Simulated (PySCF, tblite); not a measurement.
**C₃H₅BrO₃Si: geometry, infrared bands and NMR shifts**

Wanted: the infrared bands and NMR shifts of C₃H₅BrO₃Si (`O=C1OC[SiH](Br)CO1`), by calculation.

The runs use tblite 0.8.0 and PySCF 2.14.0, with density-fitted response routines of our own; the level of theory stands in each step. All values are computed, except where a source is named. Atoms count from 0, in the outputs and in this text.

### 1 The molecule as given

13 atoms, charge 0, multiplicity 1; geometry from: force field or distance geometry start.

Bonds of the start (Å): O0–C1 1.29, C1–O2 1.36, O2–C3 1.39, C3–Si4 1.89, Si4–Br5 2.24, Si4–C6 1.88, C6–O7 1.39, O7–C1 1.38, C3–H8 1.10, C3–H9 1.12, Si4–H10 1.46, C6–H11 1.12, C6–H12 1.12.

### 2 Relaxing the molecule with GFN2-xTB

What the job is given:

```
{"job": {"kind": "relax", "xc": "GFN2-xTB", "basis": "xTB"}, "charge": 0, "multiplicity": 1}
O      2.660300    -0.250000     1.252500
C      1.702900    -0.119800     0.401900
O      1.102300    -1.251400    -0.066600
C     -0.175800    -1.369500    -0.610800
Si    -1.216900     0.018300     0.140500
Br    -1.337500    -0.282100     2.358700
C     -0.064700     1.462100    -0.192300
O      1.271600     1.108800    -0.043200
H     -0.194500    -1.184700    -1.697900
H     -0.651100    -2.346900    -0.334200
H     -2.511000     0.152000    -0.518300
H     -0.291700     1.784400    -1.244200
H     -0.298300     2.279400     0.536200
```

The run is started by

```bash
> OMP_NUM_THREADS=1 python probes_run.py task.json out
```

One launch serves the whole session: the jobs run in the order shown.

Output:

```text
step      E/eV     max force
  0    -734.63822    6.460
  1    -734.98006    5.997
  2    -735.15045    1.607
  3    -735.20012    0.855
  4    -735.27369    0.650
  5    -735.28841    0.486
  6    -735.31143    0.359
  7    -735.32238    0.394
  8    -735.33509    0.304
  9    -735.34250    0.291
 10    -735.35057    0.214
 11    -735.35944    0.277
 12    -735.37079    0.340
 13    -735.38212    0.239
 14    -735.39043    0.202
 15    -735.39536    0.195
 16    -735.40030    0.299
 17    -735.40695    0.321
 18    -735.41336    0.216
 19    -735.41762    0.186
 20    -735.41988    0.146
 21    -735.42148    0.109
 22    -735.42316    0.126
 23    -735.42517    0.171
 24    -735.42744    0.198
 25    -735.43001    0.207
 26    -735.43223    0.123
 27    -735.43371    0.113
 28    -735.43425    0.064
 29    -735.43478    0.070
 30    -735.43520    0.075
 31    -735.43568    0.075
 32    -735.43616    0.062
 33    -735.43674    0.073
 34    -735.43752    0.113
 35    -735.43870    0.172
 36    -735.44039    0.204
 37    -735.44247    0.181
 38    -735.44442    0.141
 39    -735.44582    0.126
 40    -735.44681    0.094
 41    -735.44772    0.132
 42    -735.44882    0.131
 43    -735.45012    0.118
 44    -735.45148    0.130
 45    -735.45280    0.109
 46    -735.45419    0.107
 47    -735.45591    0.217
 48    -735.45788    0.182
 49    -735.46148    0.247
 50    -735.45479    0.588
 51    -735.47101    0.165
 52    -735.47787    0.290
 53    -735.47432    0.972
 54    -735.48941    0.381
 55    -735.49571    0.387
 56    -735.49798    0.619
 57    -735.51161    0.286
 58    -735.51571    0.236
 59    -735.52044    0.359
 60    -735.52409    0.158
 61    -735.52731    0.118
 62    -735.53270    0.169
 63    -735.53571    0.170
 64    -735.53881    0.158
 65    -735.54272    0.211
 66    -735.54573    0.203
 67    -735.54787    0.198
 68    -735.54960    0.084
 69    -735.55060    0.114
 70    -735.55132    0.056
 71    -735.55167    0.054
 72    -735.55249    0.066
 73    -735.55303    0.074
 74    -735.55407    0.081
 75    -735.55520    0.076
 76    -735.55640    0.080
 77    -735.55738    0.087
 78    -735.55798    0.096
 79    -735.55848    0.085
 80    -735.55892    0.063
 81    -735.55930    0.067
 82    -735.55982    0.077
 83    -735.56037    0.091
 84    -735.56098    0.126
 85    -735.56178    0.137
 86    -735.56319    0.187
 87    -735.56537    0.281
 88    -735.56758    0.317
 89    -735.56989    0.341
 90    -735.57041    0.469
 91    -735.57316    0.161
 92    -735.57401    0.183
 93    -735.57466    0.092
 94    -735.57587    0.064
 95    -735.57690    0.064
 96    -735.57787    0.182
 97    -735.57748    0.260
 98    -735.57890    0.098
 99    -735.57930    0.096
100    -735.57984    0.047
101    -735.58014    0.036
102    -735.58038    0.052
103    -735.58053    0.046
104    -735.58063    0.032
105    -735.58073    0.027
106    -735.58086    0.027
107    -735.58095    0.024
108    -735.58100    0.021
109    -735.58103    0.014
110    -735.58105    0.011
111    -735.58107    0.011
112    -735.58110    0.014
113    -735.58113    0.015
114    -735.58117    0.016
115    -735.58120    0.022
116    -735.58124    0.023
117    -735.58127    0.022
118    -735.58130    0.020
119    -735.58133    0.014
120    -735.58134    0.008
```

Relaxation path: (not every step is listed)

```csv
step,energy from step 0 (eV),largest force (eV/Å)
0,0.0000,6.4595
1,-0.3418,5.9972
2,-0.5122,1.6066
3,-0.5619,0.8549
4,-0.6355,0.6498
5,-0.6502,0.4858
6,-0.6732,0.3586
7,-0.6842,0.3941
8,-0.6969,0.3044
18,-0.7751,0.2157
28,-0.7960,0.0637
38,-0.8062,0.1407
48,-0.8197,0.1820
58,-0.8775,0.2363
68,-0.9114,0.0836
78,-0.9198,0.0958
88,-0.9294,0.3170
98,-0.9407,0.0981
108,-0.9428,0.0215
115,-0.9430,0.0219
116,-0.9430,0.0226
117,-0.9430,0.0216
118,-0.9431,0.0195
119,-0.9431,0.0144
120,-0.9431,0.0084
```

Close pairs (by a distance rule), those that changed most:

```csv
bond,before (Å),after (Å),change (Å)
O0–C1,1.287,1.191,-0.097
C6–O7,1.390,1.431,+0.040
O2–C3,1.394,1.434,+0.040
C1–O7,1.376,1.339,-0.037
C6–H11,1.123,1.089,-0.034
Si4–Br5,2.242,2.209,-0.033
C3–H9,1.121,1.093,-0.028
C6–H12,1.119,1.096,-0.023
```

The next job starts from the end point, and lists it.

### 3 Harmonic vibrations with GFN2-xTB

What the job is given:

```
{"job": {"kind": "ir", "xc": "GFN2-xTB", "basis": "xTB"}, "charge": 0, "multiplicity": 1}
O      2.910800    -0.030477    -0.722610
C      1.788015     0.033637    -0.331342
O      1.205990    -1.012189     0.283391
C     -0.129001    -1.430329    -0.032869
Si    -1.311879     0.059447    -0.184153
Br    -2.971403    -0.080547     1.266592
C     -0.074808     1.399521     0.336089
O      1.094821     1.172922    -0.455983
H     -0.087366    -2.028818    -0.949735
H     -0.395965    -2.108192     0.782115
H     -1.846353     0.253461    -1.521799
H     -0.370619     2.423794     0.112250
H      0.183377     1.348257     1.400326
```

Output:

```text
mode    cm-1     km/mol
  1      33.8     14.36
  2      80.7      8.67
  3     105.3     15.97
  4     143.4      9.40
  5     193.5      7.81
  6     266.1     19.00
  7     337.2      4.30
  8     443.5     17.48
  9     530.8     10.31
 10     574.8     47.02
 11     625.3     93.07
 12     652.3    165.78
 13     714.7     34.79
 14     727.2     30.12
 15     758.6     90.45
 16     764.9    126.13
 17     781.1     75.89
 18     845.2      2.29
 19    1017.1     56.16
 20    1089.2    184.77
 21    1110.4    282.02
 22    1182.8     21.73
 23    1192.0    103.62
 24    1259.2     15.19
 25    1280.1     25.72
 26    1440.1      7.45
 27    1446.9     18.17
 28    1802.2    821.53
 29    2354.3    208.44
 30    2905.9     13.90
 31    2907.0     23.42
 32    2954.3     14.42
 33    2993.6      7.11
```

Which atoms move in the most intense modes:

```csv
cm⁻¹,km/mol,atoms
625,93.1,H10 72 %
652,165.8,"H10 27 %, O2 14 %, O7 11 %"
765,126.1,"H8 24 %, C3 20 %, Si4 17 %, H9 14 %"
1089,184.8,"O2 42 %, C3 22 %, O7 12 %, C1 11 %"
1110,282.0,"C1 34 %, O7 34 %, C6 16 %"
1192,103.6,"H12 45 %, H11 26 %, O7 12 %"
1802,821.5,"C1 62 %, O0 38 %"
2354,208.4,H10 97 %
```

### 4 Nuclear shieldings: PBE0/pcSseg-1

The job, as its differences from that of step 3:

```diff
@@ -1,2 +1,2 @@
-{"job": {"kind": "ir", "xc": "GFN2-xTB", "basis": "xTB"}, "charge": 0, "multiplicity": 1}
+{"job": {"kind": "nmr", "xc": "PBE0", "basis": "pcSseg-1"}, "charge": 0, "multiplicity": 1}
 O      2.910800    -0.030477    -0.722610
```

Method: GIAO PBE0/pcSseg-1 NMR shielding, non-relativistic, gas phase.

Output:

```text
coarse grid: 57184 points
cycle   1  E = -3205.3796700686  dE =  2.728e-01  |g| = 1.219e+00  |ddm| = 3.504e+00
cycle   2  E = -3204.9633156433  dE =  4.164e-01  |g| = 1.841e+00  |ddm| = 1.756e+00
cycle   3  E = -3205.5488002622  dE = -5.855e-01  |g| = 4.196e-01  |ddm| = 1.356e+00
cycle   4  E = -3205.5752811887  dE = -2.648e-02  |g| = 1.677e-01  |ddm| = 3.269e-01
cycle   5  E = -3205.5799680611  dE = -4.687e-03  |g| = 2.900e-02  |ddm| = 1.077e-01
cycle   6  E = -3205.5800783294  dE = -1.103e-04  |g| = 6.824e-03  |ddm| = 1.745e-02
cycle   7  E = -3205.5800850928  dE = -6.763e-06  |g| = 2.491e-03  |ddm| = 6.629e-03
final grid: 119112 points
cycle   8  E = -3205.5800205836  dE =  2.041e-06  |g| = 4.167e-03  |ddm| = 5.191e-03
cycle   9  E = -3205.5800134358  dE =  7.148e-06  |g| = 7.488e-03  |ddm| = 8.008e-03
cycle  10  E = -3205.5800239321  dE = -1.050e-05  |g| = 6.883e-04  |ddm| = 4.965e-03
cycle  11  E = -3205.5800240227  dE = -9.066e-08  |g| = 8.612e-05  |ddm| = 4.430e-04
cycle  12  E = -3205.5800240240  dE = -1.301e-09  |g| = 2.131e-05  |ddm| = 6.802e-05
cycle  13  E = -3205.5800240241  dE = -7.230e-11  |g| = 4.022e-06  |ddm| = 1.432e-05
converged SCF energy = -3205.5800240241

GIAO shielding tensors (ppm)
atom      isotropic    diamagn.    paramagn.     s11        s22        s33       span
  0 O      -29.497     396.633    -426.130   -194.893   -163.800    270.202    465.094
  1 C       31.212     246.360    -215.148    -65.396     54.625    104.407    169.803
  2 O      216.075     396.350    -180.275     98.700    250.032    299.493    200.793
  3 C      123.333     250.658    -127.325     91.940    104.844    173.216     81.277
  4 Si     356.667     878.129    -521.462    309.274    357.560    403.168     93.894
  5 Br    2707.582    3124.257    -416.674   2576.325   2684.396   2862.025    285.699
  6 C      126.103     252.129    -126.026     90.145    105.542    182.621     92.476
  7 O      200.200     396.024    -195.824     61.940    241.688    296.972    235.032
  8 H       27.216      29.153      -1.937     22.279     27.158     32.211      9.932
  9 H       27.192      29.125      -1.934     22.487     27.811     31.276      8.789
 10 H       26.435      27.746      -1.312     21.828     24.858     32.617     10.789
 11 H       27.265      28.883      -1.618     22.658     27.613     31.524      8.865
 12 H       27.465      30.335      -2.870     23.106     27.845     31.444      8.338
```

Run time: 75 s. Hardware: 1 thread of Arm Neoverse N1, shared host; peak memory 0.8 GiB.

The references, computed at this level on geometries of the same kind, shield at (ppm): ¹H TMS 31.72, ¹³C TMS 186.9, ²⁹Si TMS 349.2, ¹⁷O H2O 336.1, ⁷⁹Br HBr 2622. Their shielding less the atom's gives the shift. The references are single molecules in the gas phase, so shifts against H2O, NH3, PH3, H3PO4 or CFCl3 are not on the usual liquid scales and can be off by tens of ppm. Atoms listed in one row are averaged.

```csv
atoms,environment,σ (ppm),δ (ppm),δ scaled to CDCl3
C1,carbonate carbon,31.2,155.7,150.1
"C3, C6",sp3 CH2 bonded to O and Si,124.7,62.2,58.8
H10,"hydrogen on a silicon bonded to 2 C, Br, in a 6-membered ring",26.43,5.28,–
"H8, H11",hydrogen on an sp3 CH2 bonded to O and Si,27.24,4.48,4.33
"H9, H12",hydrogen on an sp3 CH2 bonded to O and Si,27.33,4.39,4.24
O0,carbonate carbonyl oxygen,-29.5,365.6,–
"O2, O7",carbonate alkoxy oxygen,208.1,127.9,–
Si4,"silicon bonded to 2 C, Br, H, in a 6-membered ring",356.7,-7.5,–
Br5,bromine bonded to Si,2708,-86,–
```

The scaled column applies a straight-line fit of computed shieldings to shifts measured in CDCl3, with any fitted terms for Cl, Br or S neighbours (root-mean-square error 0.16 ppm for H, 1.9 ppm for C).

The run also stored atomic charges by several schemes (e):

```csv
atoms,Mulliken,IAO,Hirshfeld,ESP fit
O0,-0.38,-0.44,-0.28,-0.59
C1,0.68,0.66,0.25,1.02
"O2, O7",-0.46,-0.34,-0.11,-0.48
"C3, C6",-0.24,-0.35,-0.08,0.13
Si4,0.83,0.84,0.35,0.00
Br5,-0.35,-0.24,-0.09,-0.10
```

Mayer bond orders: O0–C1 2.04, C1–O2 1.04, O2–C3 0.83, C3–Si4 0.90, Si4–Br5 0.96, Si4–C6 0.91, C6–O7 0.82, O7–C1 1.06.

Ring of atoms C1, O2, C3, Si4, C6, O7: NICS(0) -2.8, NICS(1) -2.5, NICS(1)zz 1.1 ppm (means of both faces).

Orbitals, density, ELF and potential are computed afterwards from the orbital file.

Frontier orbitals at PBE0/pcSseg-1, with the share of their density that lies nearest to each atom:

```csv
orbital,energy (eV),lies on
HOMO,-8.10,O0 40 %; O2 15 %; O7 10 %
LUMO,-0.70,Si4 29 %; Br5 21 %; H10 16 %
```

ELF in a plane through or near 5 of the atoms.

Ten even steps from '0' (0.00) to '9' (1.00):
```
0000000000000000000000000000
0000000000000000000000000000
0000000000000000000000000000
0000000000000599600000000000
0000000000000899950000000000
0000000003410899930000000000
0000000017874578510012210000
0000143105848527731135542000
0001488734857489623567775200
0002684572351041662777886300
0002685582340141662777886300
0001488733653589524567875200
0000144201544316631145653000
0000000001215864200023320000
0000000000006983000000000000
0000000000005751000000000000
0000000000000100000000000000
0000000000000000000000000000
0000000000000000000000000000
0000000000000000000000000000
```
The map spans 11.5 Å across and 10.0 Å up, centred on the molecule. Atoms in the plane (x, y in Å): O0 (-3.0, 0.0), C1 (-1.8, 0.1), Si4 (1.3, 0.0), O7 (-1.1, 1.2), H11 (0.4, 2.4).

On the surface of density 0.002 e/bohr³ the electrostatic potential runs from -1.89 V near O0 to 1.86 V near H8.

### 5 Outcome

| quantity | value |
| --- | --- |
| strongest single infrared mode (GFN2-xTB) | 1802 cm⁻¹, 822 km/mol |
| zero-point energy (GFN2-xTB) | 50.8 kcal/mol |
| ¹³C shifts against TMS (PBE0/pcSseg-1, means over atoms taken as alike) | 155.7, 62.2 ppm |
| ¹H shifts against TMS (PBE0/pcSseg-1, means over atoms taken as alike) | 5.28, 4.48, 4.39 ppm |
| ¹⁷O shifts against H2O (PBE0/pcSseg-1, means over atoms taken as alike) | 365.6, 127.9 ppm |
| ²⁹Si shifts against TMS (PBE0/pcSseg-1) | -7.5 ppm |
| ⁷⁹Br shifts against HBr (PBE0/pcSseg-1) | -86 ppm |
| surface potential, least and greatest | -1.89 V and 1.86 V |

Relaxing lowered the energy by 0.943 eV in 120 steps; the close pair that moved most is O0–C1, from 1.287 to 1.191 Å. No mode is imaginary among the 33: a minimum at this level. The strongest single mode, at 1802 cm⁻¹, moves mainly C1 and O0. GFN2-xTB is a fitted tight-binding method: band positions and strengths are rough. Its intensities can rank the bands wrongly. C1 (carbonate carbon) lies farthest downfield among carbon, at 155.7 ppm; it is a carbonyl in resonance with an O or N lone pair, the region of acids, esters and amides. At PBE0/pcSseg-1: The widest tensor belongs to O0: span 465 ppm, with a paramagnetic part of -426 ppm. By nearest atom (PBE0/pcSseg-1), the HOMO sits on O0 40 %; O2 15 % and the LUMO on Si4 29 %; Br5 21 %. Spin-orbit coupling is left out, which matters for shieldings and couplings at and beside the heavy atoms.
